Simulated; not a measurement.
# Ca3BiPt2: one candidate structure, part 3 of 3

Where does Ca3BiPt2 go from the start given, LaAl3Pd2 type (P6/mmm, No. 191)?

DFT PBE, scalar-relativistic, plane waves, PAW.

### 4 Relaxation repeated

input.yaml reads:

```yaml
crystal:
  lattice:
    - [7.4352284581, 0.0, 0.0]
    - [-3.717614229, 6.4390967277, 0.0]
    - [0.0, 0.0, 3.7158988976]
  atoms:
    - { symbol: Ca, position: [0.5, 0.0, 0.5] }
    - { symbol: Ca, position: [0.5, 0.5, 0.5] }
    - { symbol: Ca, position: [0.0, 0.5, 0.5] }
    - { symbol: Bi, position: [0.0, 0.0, 0.0] }
    - { symbol: Pt, position: [0.3333333333, 0.6666666667, 0.0] }
    - { symbol: Pt, position: [0.6666666667, 0.3333333333, 0.0] }
basis:
  ecutwfc: 420
kpoints:
  mp_grid: { grid: [6, 6, 10] }
hamiltonian:
  xc: pbe
scf:
  occupations: { method: gaussian, width: 0.1 }
output:
  forces: true
  stress: true
  eigenvalues: true
relax:
  adjacent_minimum: "off"
  f_tol: 0.01
  max_steps: 80
  cell: { stress_tol: 0.05 }
```

Command:

```sh
> dft run input.yaml --threads 1 --pin off --max-ram 2560MiB --backend cpu --events-out ev --progress --plain --runs-dir out
```

Log:

```text
Warning: RAYON_NUM_THREADS=1 ignored (pool sized by the plan → 1); use --threads N
Engine: dft, aarch64-unknown-linux-gnu
Pseudopotentials: kind: paw
Pseudopotential: Ca, paw, valence charge 10, recommended cutoff 420 eV (normal), Ca.paw
Pseudopotential: Bi, paw, valence charge 15, recommended cutoff 420 eV (normal), Bi.paw
Pseudopotential: Pt, paw, valence charge 18, recommended cutoff 420 eV (normal), Pt.paw
Functional definition: PBE
  parameter kappa = 0.804
  parameter beta = 0.06672455060314922
  exchange = pbe_x(kappa = kappa, mu = beta*pi^2/3)
  correlation = pbe_c(beta = beta)
Crystal: 6 atoms, lattice volume = 177.903 Å³
Basis set: ecut = 420 eV, 3517 PW (Γ), exchange–correlation on 100×100×50 points (8 copies of the dense FFT grid, shifted against one another)
Bands: 49, of which v1, the nominal top of the filled ones, is band 41 counted from 1 (40 counted from 0)
Symmetry: 24 space group operations
Space group: P6/mmm (ITA 191), of the structure as read, at distance tolerance 5.6e-5 Å
k-points: 42 of 360
Non-local potential: Ca, projectors of the file, l = 0: 3, l = 1: 2, l = 2: 2
Non-local potential: Bi, projectors of the file, l = 0: 2, l = 1: 2, l = 2: 2, l = 3: 2
Non-local potential: Pt, projectors of the file, l = 0: 3, l = 1: 2, l = 2: 2, l = 3: 1
PAW form: soft (Blöchl's): semilocal exchange-correlation on the pseudo side does not see the compensation charge
PAW one-centre angular grid: Ca, 110 points (default); XC on 64 Gauss nodes
PAW one-centre angular grid: Bi, 590 points (default); XC on 64 Gauss nodes
PAW one-centre angular grid: Pt, 590 points (default); XC on 64 Gauss nodes
Initial density: superposition of atomic densities (neutral atoms: chi_scale 0, normalization atom), corrected by the library's trained network
Initial wavefunctions: pseudopotential atomic-orbital guess
Functional: x = pbe(κ = 0.804, μ = 0.2195149727645171), c = pbe(β = 0.06672455060314922)
SCF iter   1: F=—  HF=-42896.613711 eV  |F-HF|=—  |Δ(HF+E_count)|=         —  Δρ=3.64e-3  dr2=8.95e-2  ethr=1.77e-3  ⟨swp⟩=10.1  Hψ=9402  notcnv=0
preconditioner: auto → Kerker (q_TF=auto, 2.393 Å⁻¹)  [metal: Δε(μ)=0.014 eV  Ē_g=5.109 eV  σ=0.100 eV  W_gap=0.08  n_scr=44 (ndim 8)  ℏωp=15.5 eV  f_vac=0.000  D(μ)=3.02/eV (n_scr^D=14)]
SCF iter   2: F=—  HF=-42896.607670 eV  |F-HF|=—  |Δ(HF+E_count)|=   6.04e-3  Δρ=2.11e-3  dr2=3.36e-2  ethr=1.11e-4  ⟨swp⟩=1.0  Hψ=2396  notcnv=0
SCF iter   3: F=—  HF=-42896.602948 eV  |F-HF|=—  |Δ(HF+E_count)|=   4.72e-3  Δρ=1.68e-3  dr2=8.84e-3  ethr=4.15e-5  ⟨swp⟩=2.0  Hψ=2508  notcnv=0  defer=2
SCF iter   4: F=—  HF=-42896.601447 eV  |F-HF|=—  |Δ(HF+E_count)|=   1.50e-3  Δρ=5.64e-4  dr2=1.39e-3  ethr=1.09e-5  ⟨swp⟩=2.0  Hψ=2421  notcnv=0  defer=2
SCF iter   5: F=—  HF=-42896.601252 eV  |F-HF|=—  |Δ(HF+E_count)|=   1.94e-4  Δρ=2.31e-4  dr2=1.40e-4  ethr=1.72e-6  ⟨swp⟩=2.0  Hψ=2554  notcnv=0  defer=2
SCF iter   6: F=—  HF=-42896.601245 eV  |F-HF|=—  |Δ(HF+E_count)|=   7.50e-6  Δρ=6.86e-5  dr2=1.69e-5  ethr=1.72e-7  ⟨swp⟩=2.0  Hψ=2477  notcnv=0  defer=2
SCF iter   7: F=—  HF=-42896.601294 eV  |F-HF|=—  |Δ(HF+E_count)|=   4.93e-5  Δρ=1.92e-5  dr2=1.46e-6  ethr=2.09e-8  ⟨swp⟩=2.5  Hψ=3267  notcnv=0  defer=28
SCF iter   8: F=-42896.601294 eV  HF=-42896.601294 eV  |F-HF|=3.34e-8  |Δ(HF+E_count)|=   1.17e-7  Δρ=4.08e-6  dr2=6.91e-8  ethr=1.23e-10  ⟨swp⟩=10.4  Hψ=10256  notcnv=0
SCF 1 converged in 8 iterations: F = -42896.601294 eV  dr2 = 6.91e-8
relax step   1: F+E_penalty+E_count = -42896.60129397 eV  Δ(F+E_penalty+E_count) = +0.000e0 eV  max|allowed force component| = 6.939e-18 eV/Å  Δτ_max = 0.0000 Å  P = -0.053 GPa  Ω = 177.903 Å³  (8 SCF iters, dr2 threshold 1.00e-7 eV, accepted)
Crystal: 6 atoms, lattice volume = 177.666 Å³
Basis set: ecut = 420 eV, 3469 PW (Γ), exchange–correlation on 100×100×50 points (8 copies of the dense FFT grid, shifted against one another)
Initial density: handed on by an earlier stage of this run
Initial wavefunctions: those handed on with the density
iter 1 solved again at ethr=3.12e-6 eV; its pass at ethr=3.10e-3 eV (dr2=2.52e-3 eV) is discarded
SCF iter   1: F=—  HF=-42896.615432 eV  |F-HF|=—  |Δ(HF+E_count)|=         —  Δρ=1.24e-3  dr2=2.52e-3  ethr=3.12e-6  ⟨swp⟩=1.1  Hψ=11215  notcnv=0
preconditioner: auto → Kerker (q_TF=auto, 2.394 Å⁻¹)  [metal: Δε(μ)=0.056 eV  Ē_g=5.147 eV  σ=0.100 eV  W_gap=0.31  n_scr=32 (ndim 8)  ℏωp=15.5 eV  f_vac=0.000  D(μ)=2.10/eV (n_scr^D=6)]
SCF iter   2: F=—  HF=-42896.615246 eV  |F-HF|=—  |Δ(HF+E_count)|=   1.85e-4  Δρ=7.45e-4  dr2=1.13e-3  ethr=3.11e-6  ⟨swp⟩=1.0  Hψ=2058  notcnv=0
SCF iter   3: F=—  HF=-42896.615169 eV  |F-HF|=—  |Δ(HF+E_count)|=   7.72e-5  Δρ=2.45e-4  dr2=1.77e-4  ethr=1.39e-6  ⟨swp⟩=2.1  Hψ=2698  notcnv=0
SCF iter   4: F=—  HF=-42896.615180 eV  |F-HF|=—  |Δ(HF+E_count)|=   1.14e-5  Δρ=9.21e-5  dr2=3.02e-5  ethr=2.19e-7  ⟨swp⟩=2.0  Hψ=2608  notcnv=0
SCF iter   5: F=—  HF=-42896.615176 eV  |F-HF|=—  |Δ(HF+E_count)|=   4.92e-6  Δρ=1.80e-5  dr2=1.34e-6  ethr=3.73e-8  ⟨swp⟩=2.0  Hψ=2719  notcnv=0
SCF iter   6: F=-42896.615176 eV  HF=-42896.615176 eV  |F-HF|=5.32e-8  |Δ(HF+E_count)|=   4.67e-8  Δρ=7.50e-6  dr2=1.95e-7  ethr=7.41e-10  ⟨swp⟩=6.6  Hψ=8370  notcnv=0
SCF 2 converged in 6 iterations: F = -42896.615176 eV  dr2 = 1.95e-7
relax step   2: F+E_penalty+E_count = -42896.61517556 eV  Δ(F+E_penalty+E_count) = -1.388e-2 eV  max|allowed force component| = 2.197e-17 eV/Å  Δτ_max = 0.0000 Å  P = +0.233 GPa  Ω = 177.666 Å³  energy of the carried Pulay correction = +5.188e-5 eV  (6 SCF iters, dr2 threshold 6.00e-7 eV, accepted)
Crystal: 6 atoms, lattice volume = 178.833 Å³
iter 1 solved again at ethr=2.55e-6 eV; its pass at ethr=3.10e-3 eV (dr2=2.06e-3 eV) is discarded
SCF iter   1: F=—  HF=-42896.616805 eV  |F-HF|=—  |Δ(HF+E_count)|=         —  Δρ=6.88e-4  dr2=2.09e-3  ethr=2.55e-6  ⟨swp⟩=2.0  Hψ=9375  notcnv=0
preconditioner: auto → Kerker (q_TF=auto, 2.391 Å⁻¹)  [metal: Δε(μ)=0.061 eV  Ē_g=5.143 eV  σ=0.100 eV  W_gap=0.33  n_scr=32 (ndim 8)  ℏωp=15.5 eV  f_vac=0.000  D(μ)=2.06/eV (n_scr^D=6)]
SCF iter   2: F=—  HF=-42896.616458 eV  |F-HF|=—  |Δ(HF+E_count)|=   3.47e-4  Δρ=3.20e-4  dr2=5.63e-4  ethr=2.55e-6  ⟨swp⟩=2.0  Hψ=2460  notcnv=0
SCF iter   3: F=—  HF=-42896.616376 eV  |F-HF|=—  |Δ(HF+E_count)|=   8.22e-5  Δρ=1.41e-4  dr2=1.52e-4  ethr=6.95e-7  ⟨swp⟩=1.8  Hψ=2103  notcnv=0
SCF iter   4: F=—  HF=-42896.616400 eV  |F-HF|=—  |Δ(HF+E_count)|=   2.40e-5  Δρ=4.21e-5  dr2=8.25e-6  ethr=1.88e-7  ⟨swp⟩=2.0  Hψ=2312  notcnv=0
SCF iter   5: F=—  HF=-42896.616399 eV  |F-HF|=—  |Δ(HF+E_count)|=   6.02e-7  Δρ=1.65e-5  dr2=9.22e-7  ethr=1.02e-8  ⟨swp⟩=2.0  Hψ=2615  notcnv=0
SCF iter   6: F=-42896.616399 eV  HF=-42896.616399 eV  |F-HF|=1.15e-7  |Δ(HF+E_count)|=   5.30e-8  Δρ=6.87e-6  dr2=1.76e-7  ethr=2.80e-10  ⟨swp⟩=7.3  Hψ=8824  notcnv=0
SCF 3 converged in 6 iterations: F = -42896.616399 eV  dr2 = 1.76e-7
relax step   3: F+E_penalty+E_count = -42896.61639913 eV  Δ(F+E_penalty+E_count) = -1.224e-3 eV  max|allowed force component| = 1.773e-17 eV/Å  Δτ_max = 0.0000 Å  P = +0.013 GPa  Ω = 178.833 Å³  energy of the carried Pulay correction = -8.600e-5 eV  (6 SCF iters, dr2 threshold 2.27e-7 eV, accepted)
Basis set: ecut = 420 eV, 3469 PW (Γ), exchange–correlation on 108×108×50 points (8 copies of the dense FFT grid, shifted against one another)
Initial wavefunctions: pseudopotential atomic-orbital guess (no wavefunctions were taken with the density)
iter 1 solved again at ethr=2.21e-6 eV; its pass at ethr=3.10e-3 eV (dr2=1.79e-3 eV) is discarded
SCF iter   1: F=—  HF=-42896.616642 eV  |F-HF|=—  |Δ(HF+E_count)|=         —  Δρ=6.25e-5  dr2=5.61e-7  ethr=2.21e-6  ⟨swp⟩=2.9  Hψ=13797  notcnv=0
eigensolver tolerance schedule: the retry pair's looser diagonalisation over-reported the residual by 3191.68 of it (diagonalisation noise at an unbounded share of the residual, at the tolerance the schedule requests for it); recorded, not acted on — ethr = c·dr2/N_el stays at c = 1.0e-1
preconditioner: auto → Kerker (q_TF=auto, 2.391 Å⁻¹)  [metal: Δε(μ)=0.067 eV  Ē_g=5.133 eV  σ=0.100 eV  W_gap=0.36  n_scr=32 (ndim 8)  ℏωp=15.5 eV  f_vac=0.000  D(μ)=2.03/eV (n_scr^D=6)]
SCF iter   2: F=—  HF=-42896.616448 eV  |F-HF|=—  |Δ(HF+E_count)|=   1.94e-4  Δρ=3.15e-5  dr2=1.32e-7  ethr=6.92e-10  ⟨swp⟩=2.8  Hψ=4088  notcnv=0
SCF iter   3: F=—  HF=-42896.616466 eV  |F-HF|=—  |Δ(HF+E_count)|=   1.83e-5  Δρ=6.04e-6  dr2=3.66e-8  ethr=1.63e-10  ⟨swp⟩=2.0  Hψ=2591  notcnv=0
SCF iter   4: F=—  HF=-42896.616467 eV  |F-HF|=—  |Δ(HF+E_count)|=   5.39e-7  Δρ=1.52e-6  dr2=9.45e-9  ethr=4.52e-11  ⟨swp⟩=2.0  Hψ=2374  notcnv=0
SCF iter   5: F=—  HF=-42896.616467 eV  |F-HF|=—  |Δ(HF+E_count)|=   9.09e-9  Δρ=5.29e-7  dr2=7.97e-10  ethr=1.17e-11  ⟨swp⟩=2.0  Hψ=2714  notcnv=0
SCF iter   6: F=—  HF=-42896.616467 eV  |F-HF|=—  |Δ(HF+E_count)|=   1.40e-9  Δρ=1.27e-7  dr2=7.05e-11  ethr=1.00e-12  ⟨swp⟩=2.1  Hψ=3300  notcnv=0
SCF iter   7: F=-42896.616467 eV  HF=-42896.616467 eV  |F-HF|=7.28e-12  |Δ(HF+E_count)|=  7.28e-12  Δρ=4.84e-8  dr2=8.51e-12  ethr=1.00e-12  ⟨swp⟩=5.7  Hψ=7406  notcnv=0
SCF 4 converged in 7 iterations: F = -42896.616467 eV  dr2 = 8.51e-12
relax step   4: F+E_penalty+E_count = -42896.61646693 eV  Δ(F+E_penalty+E_count) = -6.781e-5 eV  max|allowed force component| = 1.156e-17 eV/Å  Δτ_max = 0.0000 Å  P = +0.012 GPa  Ω = 178.833 Å³  stress off target by 3.32e-2 GPa  SCF on the basis re-selected at this cell (its energy is not comparable with the rows above)  (7 SCF iters)
basis re-selected at this cell: Δ(F+E_penalty+E_count) = -6.781e-5 eV, ΔP = -0.001 GPa vs the last step (what re-selecting the basis moved, of the pressure what is left beyond the Pulay correction that the steps carried, after the strain that the cell walked since its last selection, with what the two solves' SCF thresholds leave and, on support functions, any second-order correction that the steps lacked; it is no measure of the basis error at this ecutwfc). The dense FFT grid was sized anew with the basis: this SCF ran on 54×54×25 points, the steps before it on 50×50×25, so part of this shift can come from that change (see relax.cell in the input reference). This SCF's stress stands 3.32e-2 GPa from its target on what of the cell is left free (relax.cell.stress_tol is 5.00e-2 GPa) and its largest allowed force component is 1.16e-17 eV/Å (relax.f_tol is 1.00e-2 eV/Å): within both
SCF converged after 7 iterations
Free energy (F): -42896.616467 eV
Harris-Foulkes:  -42896.616467 eV  (|F-HF|=7.28e-12)
Internal energy: -42896.606296 eV  (E = F + TS)
E sigma→0 (E₀):  -42896.611382 eV
Entropy (-TS):   -0.010171 eV (-1.695 meV/atom)
Fermi energy:    8.788127 eV
--- Per-component energies (eV) ---
  E_band       = -1247.541766
  E_kinetic    = 2422.821520
  E_local      = -9739.025126  (includes V_loc(G=0)·N_el)
  E_nonlocal   = 1153.311167
  E_hartree    = 3622.799399
  E_xc         = -1087.457254
  E_vxc        = -1264.256010  (∫ρ·V_xc dr)
  E_paw        = -32150.476035  (= ΣΔE_a)
  E_vpaw       = -1065.992258  (= ΣTr[D̂ρ^β])
  E_aug_tail   = -0.000064  (compensation charges beyond the density's cutoff)
  E_ewald      = -7118.579902
  E_smearing   = -0.010171  (= −TS)
  E_closure    = 0.000000  (closes the sum)
  Σ components = -42896.616467   (vs F -42896.616467, Δ=0.00e0)
--- Forces (eV/Å), atoms counted from 1 ---
  atom   1  Ca     0.00000000     0.00000000     0.00000000
  atom   2  Ca     0.00000000     0.00000000     0.00000000
  atom   3  Ca    -0.00000000     0.00000000     0.00000000
  atom   4  Bi    -0.00000000     0.00000000     0.00000000
  atom   5  Pt     0.00000000    -0.00000000     0.00000000
  atom   6  Pt    -0.00000000     0.00000000     0.00000000
  max |Σ_I F_I| component: 2.31e-18 eV/Å
--- Stress (GPa, compression-positive) ---
        0.001085      -0.000000       0.000000
       -0.000000       0.001085       0.000000
        0.000000       0.000000       0.033210
  P = ⅓ Tr σ = 0.0118 GPa (0.118 kbar)
--- Band table (eV; the first three rows and the last of 42) ---
  k-point 0: bands = ["-88.6533", "-88.6533", "-42.9828", "-42.9826", "-42.8997", "-42.8997", "-42.8987", "-42.8987", "-31.9112", "-31.8956", "-31.8956", "-13.6945", "-13.6052", "-13.6052", "-13.5287", "-13.5287", "-13.0727", "-13.0397", "-13.0397", "-12.9723", "-12.8826", "-12.8826", "-12.8557", "-12.8548", "-12.8548", "-1.6752", "3.7376", "5.2925", "5.3877", "6.0499", "6.0499", "6.0959", "6.0959", "6.1774", "6.1774", "6.7094", "6.7094", "6.9733", "7.6904", "7.6904", "8.2658", "8.2658", "10.9004", "11.7931", "11.8525", "12.0212", "12.0212", "12.6081", "12.6913"]
  k-point 1: bands = ["-88.6533", "-88.6533", "-42.9838", "-42.9836", "-42.8996", "-42.8996", "-42.8986", "-42.8986", "-31.9096", "-31.8946", "-31.8946", "-13.6852", "-13.6080", "-13.6080", "-13.5284", "-13.5284", "-13.0668", "-13.0382", "-13.0382", "-12.9709", "-12.8825", "-12.8825", "-12.8744", "-12.8696", "-12.8696", "-1.5982", "3.9054", "5.4213", "5.4692", "6.0498", "6.0498", "6.0987", "6.0987", "6.2491", "6.2491", "6.5480", "6.5480", "6.9081", "7.7326", "7.7326", "8.5110", "8.5110", "10.2789", "11.7258", "11.7734", "12.0868", "12.0868", "12.5333", "12.6520"]
  k-point 2: bands = ["-88.6533", "-88.6533", "-42.9864", "-42.9860", "-42.8993", "-42.8993", "-42.8984", "-42.8984", "-31.9054", "-31.8923", "-31.8923", "-13.6610", "-13.6153", "-13.6153", "-13.5278", "-13.5278", "-13.0512", "-13.0346", "-13.0346", "-12.9672", "-12.9228", "-12.9081", "-12.9081", "-12.8822", "-12.8822", "-1.3809", "4.3959", "5.6929", "5.7882", "6.0170", "6.0170", "6.1855", "6.1855", "6.2746", "6.2746", "6.3388", "6.3388", "6.7513", "7.8653", "7.8653", "8.8592", "9.0899", "9.0899", "11.6486", "11.7917", "12.1023", "12.1315", "12.1315", "12.2012"]
  k-point 41: bands = ["-88.6532", "-88.6532", "-42.9928", "-42.9928", "-42.8985", "-42.8981", "-42.8981", "-42.8978", "-31.8902", "-31.8902", "-31.8860", "-13.6338", "-13.6338", "-13.5971", "-13.5260", "-13.5260", "-13.0273", "-13.0273", "-13.0125", "-13.0076", "-12.9954", "-12.9954", "-12.9423", "-12.9423", "-12.8952", "-0.6480", "5.6591", "5.9030", "5.9030", "6.0448", "6.0448", "6.1707", "6.2911", "6.3561", "6.3840", "6.3840", "6.5462", "7.5524", "7.5524", "8.7479", "8.7479", "8.8762", "8.8762", "10.0730", "11.1355", "11.1355", "11.4141", "11.6492", "11.6492"]
--- Relaxed structure (3 steps of the walk, 3 accepted, 1 SCFs on fresh bases) ---
  F+E_penalty+E_count = -42896.61646693 eV   max|allowed force component| = 1.156e-17 eV/Å   (the final SCF, on the basis selected at the relaxed cell)
  cell:  # Å, volume = 178.8329 Å³
    - [7.529368318760577, -2.923314627625976e-11, 0.0]
    - [-3.7646841593549722, 6.520624238511005, 0.0]
    - [0.0, 0.0, 3.6425021008817047]
  atoms:
    - { symbol: Ca, position: [0.5, 4.0389678347315804e-28, 0.4999999999999999] }
    - { symbol: Ca, position: [0.5, 0.49999999999999994, 0.4999999999999999] }
    - { symbol: Ca, position: [-2.7755575615628914e-17, 0.4999999999999999, 0.4999999999999999] }
    - { symbol: Bi, position: [-2.0757341243660824e-35, -2.3886410126447735e-35, 0.0] }
    - { symbol: Pt, position: [0.33333333333333326, 0.6666666666666666, 0.0] }
    - { symbol: Pt, position: [0.6666666666666667, 0.33333333333333326, 0.0] }
```

It took 83 s on 1 thread of Arm Neoverse V2, shared host; peak memory 0.59 GiB.

Step by step:

| step | energy from step 1 (eV/cell) | largest force component (eV/Å) | pressure (GPa) | volume (Å³) |
| --- | --- | --- | --- | --- |
| 1 | 0.0000 | 0.0000 | -0.05 | 177.90 |
| 2 | -0.0139 | 0.0000 | 0.23 | 177.67 |
| 3 | -0.0151 | 0.0000 | 0.01 | 178.83 |
| 4 | -0.0152 | 0.0000 | 0.01 | 178.83 |

Step 1 is the start. Step 4 repeats the geometry before it on a plane-wave basis chosen anew for that cell, so its energy need not be comparable with the rows above.

|  | before | after | change |
| --- | --- | --- | --- |
| a (Å) | 7.435 | 7.529 | +1.3 % |
| b (Å) | 7.435 | 7.529 | +1.3 % |
| c (Å) | 3.716 | 3.643 | -2.0 % |
| volume (Å³/atom) | 29.65 | 29.81 | +0.5 % |
| shortest distance (Å) | 2.839 | 2.836 | -0.1 % |
| space group (0.01 Å) | P6/mmm | P6/mmm | same |

The run keeps the 24 symmetry operations of the start, so it could not have lowered the symmetry.

### 5 Results

This closing draws on all 3 parts. Changes of volume or cell count from the first structure of part 1.

Formation energies count from the elements, computed with the same settings in runs not shown here.

```
                          quantity                                                                       value
                              cell  a = 7.529 Å, b = 7.529 Å, c = 3.643 Å, α = 90.00°, β = 90.00°, γ = 120.00°
                       space group                                                            P6/mmm (No. 191)
                            volume                                                               29.81 Å³/atom
                   gap on the mesh                                                                none (metal)
formation energy from the elements                                                              -0.574 eV/atom
```

What this shows: The space group stayed P6/mmm, and from the first guess the volume went from 24.32 to 29.81 Å³/atom. With -0.57 eV/atom it lies under the elements, which doesn't yet make it stable against other compounds of them. The runs treat Bi, Pt without spin-orbit coupling.
